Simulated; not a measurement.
**BiF3: equation of state**

The task here is to estimate one member of a computed series from the others.

Computed with an electronic-structure code (DFT LDA, scalar-relativistic, unless a step's input says otherwise).

## The structure to begin with

It takes space group Fm-3m (No. 225, cubic). Conventional cell: a = 5.785 Å, b = 5.785 Å, c = 5.785 Å, α = 90.00°, β = 90.00°, γ = 90.00°. Bi (site symmetry m-3m) has 8 F at 2.51 Å in its first shell of neighbours. F (site symmetry m-3m) is surrounded by 8 F at 2.51 Å. Around F (site symmetry -43m) lie 4 Bi at 2.51 Å and 4 F at 2.51 Å.

As a file:

```
CELL_PARAMETERS angstrom
0.00000 2.89265 2.89265
2.89265 0.00000 2.89265
2.89265 2.89265 0.00000
ATOMIC_POSITIONS crystal
Bi 0.00000 0.00000 0.00000
F 0.50000 0.50000 0.50000
F 0.25000 0.25000 0.25000
F 0.75000 0.75000 0.75000
```

Atoms are numbered in the order of the input: Bi1, F2, F3, F4.

The first run:

Input file input.yaml:

```yaml
crystal:
  lattice:
    - [0.0, 2.8335997574, 2.8335997574]
    - [2.8335997574, 0.0, 2.8335997574]
    - [2.8335997574, 2.8335997574, 0.0]
  atoms:
    - { symbol: Bi, position: [0.0, 0.0, 0.0] }
    - { symbol: F, position: [0.5, 0.5, 0.5] }
    - { symbol: F, position: [0.25, 0.25, 0.25] }
    - { symbol: F, position: [0.75, 0.75, 0.75] }
kpoints:
  mp_grid: { grid: [8, 8, 8] }
  band_path:
    path:
      - [0.0, 0.0, 0.0]
      - [0.5, 0.0, 0.5]
      - [0.625, 0.25, 0.625]
      - [0.375, 0.375, 0.75]
      - [0.0, 0.0, 0.0]
      - [0.5, 0.5, 0.5]
      - [0.5, 0.25, 0.75]
      - [0.5, 0.0, 0.5]
    npoints: 5
scf:
  occupations: { method: fermi_dirac, width: 0.01 }
hamiltonian:
  xc: lda
  pseudopotentials: { kind: all_electron, lapw: { basis_error: 0.0005 } }
output:
  forces: true
  stress: true
  eigenvalues: true
```

Launch:

```
$ dft run input.yaml --threads 1 --pin off --max-ram 4096MiB --backend cpu --events-out ev --progress --plain --runs-dir out
```

Steps of the session up to this table: Volume × 0.94, LAPW; Volume × 0.94, PAW; Volume × 0.94, crystal datasets; Volume × 0.98, LAPW; Volume × 0.98, PAW; Volume × 0.98, crystal datasets; Volume × 1.01, LAPW; Volume × 1.01, PAW; Volume × 1.01, crystal datasets; Volume × 1.04, LAPW; Volume × 1.04, PAW; Volume × 1.04, crystal datasets.

One of the session's tables, all rows but one given; the rest of the session is left out.

```
          method  volume (Å³/atom)  pressure (GPa)  gap on the k mesh (eV)
            LAPW            11.376           -3.47                    4.21
            LAPW            11.860           -8.96                    3.98
            LAPW            12.223          -12.27                    3.82
            LAPW            12.586          -15.01                    3.66
             PAW            11.376           -3.51                    4.21
             PAW            11.860           -9.00                    3.99
             PAW            12.223               ?                       ?
             PAW            12.586          -15.04                    3.66
crystal datasets            11.376           -3.47                    4.21
crystal datasets            11.860           -8.96                    3.98
crystal datasets            12.223          -12.27                    3.82
crystal datasets            12.586          -15.00                    3.66
```

Estimate the missing values for PAW, 12.223.

The run gave: pressure (GPa): -12.31; gap on the k mesh (eV): 3.82. In the column «pressure (GPa)» it lies between crystal datasets, 12.586 (-15.00) and LAPW, 12.223 (-12.27).

Limits of these values: Warnings in the runs' records: gradients without spin orbit, crystal datasets made.

Timing: 12 timed runs behind this (inputs of 4 atoms) took 3.5 to 31 s of wall time each (median 10 s), on one thread of Arm Neoverse V1. The hosts were shared with other jobs. The program was a development build.
